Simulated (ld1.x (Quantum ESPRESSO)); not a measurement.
# Pseudopotential generation for Rb: PAW, PBE

Aim: build the potential from the settings below, then test how well it stands in for the atom: other configurations, scattering, ghost states and the plane-wave cutoff that it needs.

Method: ld1.x (Quantum ESPRESSO) 7.5, PBE, scalar-relativistic.

## Step 1: The design

The settings as typed:

| Property | Result |
| --- | --- |
| element | rubidium (Rb, Z = 37) |
| type | PAW |
| frozen core | [Ar] 3d10 |
| valence charge | 9 |
| reference configuration | 4s2 4p6 5s0.75 5p0.25 |
| partial waves | 4s (bound): rcut 1.90, rcutus 2.25 bohr; 5s (bound): rcut 1.90, rcutus 2.25 bohr; 4p (bound): rcut 2.60, rcutus 3.15 bohr; 5p (bound): rcut 2.60, rcutus 3.15 bohr; 4d channel at 0.25 Ry: rcut 2.55, rcutus 3.35 bohr |
| local potential | all-electron potential smoothed inside 1.70 bohr (lloc = -1) |
| core correction | Bessel-smoothed model core inside 1.75 bohr |
| augmentation charge | BESSEL, radius 2.05 bohr |

An earlier all-electron run gives the scale for the radii.

All-electron outer shells of the reference configuration (PBE, scalar-relativistic, ld1.x):

| shell | level (eV) | outermost node (bohr) | outermost maximum (bohr) |
| --- | --- | --- | --- |
| 3d | -104.34 | – | 0.39 |
| 4s | -32.27 | 0.62 | 1.25 |
| 4p | -16.33 | 0.64 | 1.42 |
| 5s | -2.42 | 1.79 | 4.32 |
| 5p | -0.92 | 2.20 | 6.21 |
| 4d | -0.17 | 0.70 | 6.78 |

## Step 2: The generation run

Contents of Rb.in:

```
 &input
   title='Rb', zed=37., rel=1, dft='PBE', iswitch=3,
   config='[Kr] 4d-2 5s0.75 5p0.25',
   nld=3, rlderiv=3.65, eminld=-4.0, emaxld=5.0, deld=0.02
 /
 &inputp
   pseudotype=3, lpaw=.true., tm=.true., lloc=-1, rcloc=1.70,
   nlcc=.true., new_core_ps=.true., rcore=1.75,
   which_augfun='BESSEL', rmatch_augfun=2.05,
   file_pseudopw='Rb.UPF', file_wfcaegen='ae.wfc', file_wfcncgen='nc.wfc', file_beta='beta', file_chi='chi', file_wfcusgen='us.wfc'
 /
5
4S  1  0   2.00   0.00  1.90  2.25  0.0
5S  2  0   0.75   0.00  1.90  2.25  0.0
4P  2  1   6.00   0.00  2.60  3.15  0.0
5P  3  1   0.25   0.00  2.60  3.15  0.0
4D  3  2  -2.00   0.25  2.55  3.35  0.0
 &test
   configts(1)='4s2 4p6 5s0.75 5p0.25'
 /
```

On the command line:

```bash
ld1.x < Rb.in > Rb.out
```

What the program wrote to Rb.out (without the banner and most projector matrices):

```text
     Program LD1 v.7.5

     !!!!!!!!!!!!!!!!!!! WARNING !!!!!!!!!!!!!!!!!!!!!!!
     Message from routine ld1_readin:
     US requires at least two energies per channel 4D
     !!!!!!!!!!!!!!!!!!!!!!!!!!!!!!!!!!!!!!!!!!!!!!!!!!!
     --------------------------- All-electron run ----------------------------

     Rb
     scalar relativistic calculation

     atomic number is 37.00
     dft =PBE   lsd =0 sic =0 latt =0  beta=0.20 tr2=1.0E-14
     Exchange-correlation= PBE
                           (   1   4   3   4   0   0   0)
     mesh =1219 r(mesh) = 100.89517 a.u. xmin = -7.00 dx = 0.01250
     1 Ry =  13.60569312 eV, c = 137.03599908

     n l     nl                  e(Ry)          e(Ha)          e(eV)
     1 0     1S 1( 2.00)     -1104.9929      -552.4965    -15034.1949
     2 0     2S 1( 2.00)      -147.6304       -73.8152     -2008.6137
     2 1     2P 1( 6.00)      -130.8732       -65.4366     -1780.6205
     3 0     3S 1( 2.00)       -21.9303       -10.9652      -298.3774
     3 1     3P 1( 6.00)       -16.5557        -8.2779      -225.2520
     4 0     4S 1( 2.00)        -2.3715        -1.1858       -32.2665
     4 1     4P 1( 6.00)        -1.2003        -0.6001       -16.3305
     3 2     3D 1(10.00)        -7.6688        -3.8344      -104.3398
     5 0     5S 1( 0.75)        -0.1777        -0.0889        -2.4181
     5 1     5P 1( 0.25)        -0.0674        -0.0337        -0.9177

     final scf error:  2.8E-15 reached in  35 iterations

     Etot =   -5962.369891 Ry,   -2981.184945 Ha,  -81122.175020 eV

     Ekin =    6106.447219 Ry,    3053.223610 Ha,   83082.446938 eV
     Encl =  -14368.227506 Ry,   -7184.113753 Ha, -195489.694172 eV
     Eh   =    2500.720436 Ry,    1250.360218 Ha,   34024.034837 eV
     Exc  =    -201.310040 Ry,    -100.655020 Ha,   -2738.962623 eV

     normalization and overlap integrals

     s(1S/1S) =  1.000000  <r> =   0.0403  <r2> =    0.0022  r(max) =   0.0264
     s(2S/2S) =  1.000000  <r> =   0.1778  <r2> =    0.0373  r(max) =   0.1498
     s(2P/2P) =  1.000000  <r> =   0.1551  <r2> =    0.0294  r(max) =   0.1196
     s(3S/3S) =  1.000000  <r> =   0.5105  <r2> =    0.2994  r(max) =   0.4500
     s(3P/3P) =  1.000000  <r> =   0.5188  <r2> =    0.3145  r(max) =   0.4444
     s(4S/4S) =  1.000000  <r> =   1.4553  <r2> =    2.4161  r(max) =   1.2543
     s(4P/4P) =  1.000000  <r> =   1.7247  <r2> =    3.4561  r(max) =   1.4213
     s(3D/3D) =  1.000000  <r> =   0.5253  <r2> =    0.3382  r(max) =   0.3922
     s(5S/5S) =  1.000000  <r> =   5.2177  <r2> =   31.3452  r(max) =   4.3236
     s(5P/5P) =  1.000000  <r> =   7.5702  <r2> =   66.2826  r(max) =   6.2126

     ------------------------ End of All-electron run ------------------------

     --------------------- Generating PAW atomic setup --------------------

      Generating local potential from pseudized AE potential:
      Matching radius rcloc =   1.7000

      Local pseudo, rcloc= 1.714 Estimated cut-off energy=     8.43 Ry

      Computing core charge for nlcc:

       r > 1.76 : true rho core
      Core charge pseudized with two Bessel functions
      Integrated core pseudo-charge :   0.74
      Wfc-us  4S rcutus= 2.257  Estimated cut-off energy=    10.54 Ry
      Wfc-us  5S rcutus= 2.257  Estimated cut-off energy=    21.07 Ry
      Wfc-us  4P rcutus= 3.124  Estimated cut-off energy=     8.80 Ry
      Wfc-us  5P rcutus= 3.124  Estimated cut-off energy=    16.59 Ry
      Wfc-us  4D rcutus= 3.367  Estimated cut-off energy=    10.40 Ry

     Required augmentation: BESSEL   radius:    2.050000
     Suggested rho cutoff for augmentation:  23.22 Ry

     Estimated PAW energy = -239.826353 Ryd

     The PAW screened D coefficients
     5.02818     1.87006     0.00000     0.00000     0.00000
     1.87006     0.64153     0.00000     0.00000     0.00000
     0.00000     0.00000    -0.35841     0.38809     0.00000
     0.00000     0.00000     0.38809     0.21504     0.00000
     0.00000     0.00000     0.00000     0.00000     0.00647

     The PAW descreened D coefficients (US)
     2.82386     0.74765     0.00000     0.00000     0.00000
     0.74765     0.17244     0.00000     0.00000     0.00000
     0.00000     0.00000     3.43045    -0.35923     0.00000
     0.00000     0.00000    -0.35923    -0.59260     0.00000
     0.00000     0.00000     0.00000     0.00000     0.54077

     ------------------- End of pseudopotential generation -------------------

     [... the all-electron block is printed once more ...]


     Computing logarithmic derivative in   3.65228
     Computing logarithmic derivative in   3.65228
     Computing the partial wave expansion
     R is outside the sphere for l=    0 j= 0.00
     R is outside the sphere for l=    0 j= 0.00
     R is outside the sphere for l=    1 j= 0.00
     R is outside the sphere for l=    1 j= 0.00
     R is outside the sphere for l=    2 j= 0.00

     ---------------------- Testing the pseudopotential ----------------------

     Rb
     scalar relativistic calculation

     atomic number is 37.00   valence charge is  9.00
     dft = SLA  PW   PBX  PBC   lsd =0 sic =0 latt =0  beta=0.20 tr2=1.0E-14
     mesh =1219 r(mesh) = 100.89517 xmin = -7.00 dx = 0.01250

     n l     nl             e AE (Ry)        e PS (Ry)    De AE-PS (Ry)
     1 0     4S   1( 2.00)       -2.37154       -2.37153       -0.00001
     2 1     4P   1( 6.00)       -1.20027       -1.20027       -0.00001
     2 0     5S   1( 0.75)       -0.17773       -0.17773       -0.00000
     3 1     5P   1( 0.25)       -0.06745       -0.06745       -0.00000

     eps = 6.4E-15  iter =  6

     Etot =   -5962.369891 Ry,   -2981.184945 Ha,  -81122.175020 eV
     Etotps =  -239.826351 Ry,    -119.913175 Ha,   -3263.003730 eV

     Ekin =      75.308306 Ry,      37.654153 Ha,    1024.621707 eV
     Encl =    -152.207324 Ry,     -76.103662 Ha,   -2070.886138 eV
     Ehrt =      38.382727 Ry,      19.191364 Ha,     522.223610 eV
     Ecxc =    -201.310061 Ry,    -100.655030 Ha,   -2738.962910 eV
     (Ecc =      -0.562509 Ry,      -0.281255 Ha,      -7.653327 eV)

     ---------------------- End of pseudopotential test ----------------------
```

Wall time 1.7 s (1 thread of Neoverse-V1, shared host). This counts the later configuration tests of the new file too.

All-electron and pseudo partial waves u(r) = r·R(r), from the program's wave files:

```tsv
r (bohr)	5s AE	5s PS
0.168	-0.0468	-0.1206
0.335	0.1105	-0.2254
0.503	0.0723	-0.3034
0.670	-0.0487	-0.3462
0.838	-0.1486	-0.3524
1.005	-0.1972	-0.3256
1.172	-0.1990	-0.2733
1.340	-0.1662	-0.2044
1.508	-0.1115	-0.1279
1.675	-0.0461	-0.0511
1.842	0.0231	0.0225
2.010	0.0915	0.0916
2.178	0.1556	0.1556
2.345	0.2135	0.2135
2.512	0.2648	0.2648
2.680	0.3097	0.3097
2.848	0.3481	0.3481
3.015	0.3801	0.3801
3.182	0.4065	0.4065
3.350	0.4278	0.4278
3.518	0.4443	0.4443
3.685	0.4567	0.4567
3.852	0.4654	0.4654
4.020	0.4711	0.4711
4.188	0.4740	0.4740
4.355	0.4747	0.4747
```

## Step 3: Testing the new file in other configurations

Contents of Rb.test.in:

```
 &input
   title='Rb', zed=37., rel=1, dft='PBE', iswitch=2,
   config='[Kr] 4d-2 5s0.75 5p0.25'
 /
 &test
   file_pseudo='Rb.UPF', nconf=7,
   configts(1)='4s2 4p6 5s0.75 5p0.25',
   configts(2)='4s2 4p6 5s1 5p0',
   configts(3)='4s2 4p6 5s0 5p0',
   configts(4)='4s2 4p6 5s0.5 5p0',
   configts(5)='4s1 4p6 5s1 5p0',
   configts(6)='4s2 4p5 5s1 5p0',
   configts(7)='4s2 4p6 5s0 5p1'
 /
```

On the command line:

```bash
ld1.x < Rb.test.in > Rb.test.out
```

Rb.test.out, the pseudopotential blocks, cut to the lines that bear on the results:

```text
     ---------------------- Testing the pseudopotential ----------------------

     Rb
     scalar relativistic calculation

     atomic number is 37.00   valence charge is  9.00
     dft =SLA  PW   PBX  PBC   lsd =0 sic =0 latt =0  beta=0.20 tr2=1.0E-14
     mesh =1219 r(mesh) = 100.89517 xmin = -7.00 dx = 0.01250

     n l     nl             e AE (Ry)        e PS (Ry)    De AE-PS (Ry)
     1 0     4S   1( 2.00)       -2.37154       -2.37153       -0.00001
     2 1     4P   1( 6.00)       -1.20027       -1.20027       -0.00001
     2 0     5S   1( 0.75)       -0.17773       -0.17773       -0.00000
     3 1     5P   1( 0.25)       -0.06745       -0.06745       -0.00000

     eps = 6.4E-15  iter =  6

     Etot =   -5962.369891 Ry,   -2981.184945 Ha,  -81122.175020 eV
     Etotps =  -239.826351 Ry,    -119.913175 Ha,   -3263.003730 eV

     Ekin =      75.308306 Ry,      37.654153 Ha,    1024.621707 eV
     Encl =    -152.207324 Ry,     -76.103662 Ha,   -2070.886138 eV
     Ehrt =      38.382727 Ry,      19.191364 Ha,     522.223610 eV
     Ecxc =    -201.310061 Ry,    -100.655030 Ha,   -2738.962910 eV
     (Ecc =      -0.562509 Ry,      -0.281255 Ha,      -7.653327 eV)

     ---------------------- End of pseudopotential test ----------------------

     ---------------------- Testing the pseudopotential ----------------------

     Rb
     [...]
     n l     nl             e AE (Ry)        e PS (Ry)    De AE-PS (Ry)
     1 0     4S   1( 2.00)       -2.34410       -2.34380       -0.00030
     2 1     4P   1( 6.00)       -1.17332       -1.17312       -0.00020
     2 0     5S   1( 1.00)       -0.16400       -0.16401        0.00000
     3 1     5P   1( 0.00)       -0.05503       -0.05502       -0.00001

     eps = 2.0E-16  iter =  9

     Etot =   -5962.397269 Ry,   -2981.198635 Ha,  -81122.547526 eV
     Etotps =  -239.853732 Ry,    -119.926866 Ha,   -3263.376267 eV
     dEtot_ae =      -0.027379 Ry
     dEtot_ps =      -0.027381 Ry,   Delta E=       0.000002 Ry

     [...]
     ---------------------- End of pseudopotential test ----------------------
```

5 tests gave no usable energy difference (4s2 4p6 5s0 5p0; 4s2 4p6 5s0.5 5p0; 4s1 4p6 5s1 5p0; 4s2 4p5 5s1 5p0; others); the test run stopped with "negative rho".

Excitation and ionisation energies from 4s2 4p6 5s0.75 5p0.25, with the error of the potential. The frozen-core shift comes from a second all-electron run, not shown, with the core orbitals held at their reference shape; it is that run's ΔE less the relaxed one.

| valence configuration | charge | ΔE all-electron (eV) | error AE − PS (meV) | frozen-core shift (meV) |
| --- | --- | --- | --- | --- |
| 4s2 4p6 5s1 5p0 | 0 | -0.373 | 0.0 | 0.0 |

## Step 4: Does it scatter like the atom?

Taken from the files of the generation run. The phase is arctan(r·u′/u) with u = r·R, unwrapped, with energies in Ry. A pole is an energy at which the radial function vanishes at the test radius. The pseudo phase is shifted by a multiple of π to meet the all-electron one at the reference energy. Levels narrower than the energy grid can be missing from the poles. Left out: p, where the overlap operator is not positive , so their phases aren't trusted. The last column is the largest difference on the grid between −1 and +1 Ry.

| channel | radius (bohr) | reference (Ry) | poles AE | poles PS | window around the reference with phases within 0.05 rad (Ry) | largest difference near zero (rad) |
| --- | --- | --- | --- | --- | --- | --- |
| s | 3.65 | -0.18 | -2.35, 1.32 | -2.35, 1.32 | below 3.2 | 0.000 |
| d | 3.65 | 0.25 | 0.58, 3.59 | 0.12, 0.68 | 0.2 to 0.6 | 3.138 |

Phases (rad) along the scan:

```tsv
E (Ry)	d AE	d PS	s AE	s PS
-4.00	1.434	4.576	1.423	1.423
-3.52	1.425	4.567	1.411	1.411
-3.04	1.414	4.556	1.394	1.394
-2.56	1.400	4.542	1.353	1.353
-2.08	1.381	4.523	-1.763	-1.763
-1.60	1.354	4.496	-1.812	-1.812
-1.12	1.310	4.451	-1.881	-1.881
-0.64	1.220	4.352	-2.034	-2.034
-0.16	0.853	3.866	-2.681	-2.681
0.32	-1.316	-1.307	-4.238	-4.238
0.80	-1.681	-1.609	-4.585	-4.585
1.28	-1.915	-1.721	-4.705	-4.705
1.76	-2.875	-1.830	-4.782	-4.782
2.24	-4.326	-2.023	-4.861	-4.859
2.72	-4.570	-2.638	-4.992	-4.985
3.20	-4.664	-3.934	-5.436	-5.392
3.68	-4.723	-4.371	-7.150	-7.078
4.16	-4.774	-4.517	-7.604	-7.586
4.64	-4.836	-4.590	-7.726	-7.717
```

## Step 5: Cutoff and ghost test in a Bessel basis

This step uses the generator's waves and projectors in a separate script. Basis: spherical Bessel functions vanishing at 20 bohr, q² up to the cutoff; potential fixed at the reference.

No cutoffs are read. The overlap operator is not positive in p (lowest eigenvalue -0.882), so the test is not defined there. The ghost test is not conclusive.

## Step 6: Summary of results

```
                                                quantity                                            value
                                                 cutoffs                                   not determined
                                            bound ghosts                                   not determined
                            largest test error (AE − PS)  0.0 meV, for 4s2 4p6 5s1 5p0 (5 tests unsolved)
largest phase difference near zero energy, channels read                                        3.138 rad
         lowest eigenvalue of the overlap (Bessel basis)                                       -0.882 (p)
```

The overlap operator is not positive definite in p, so a plane-wave run would break down once the basis is large enough. By total energies transferability is very good where solved: the largest error is 0.0 meV on 0.4 eV, for 4s2 4p6 5s1 5p0. The test run broke off, so later configurations gave nothing; the verdict rests on few tests. No cutoffs are read. Ghosts could not be judged. Near zero energy the largest phase difference among the channels read is 3.14 rad, in the d channel. A step near π is an extra or missing state, not a misfit of shape. The pseudo curves have a pole with no partner nearby in the atom's: d at 0.12 Ry. At positive energy that is a spurious or a displaced resonance.
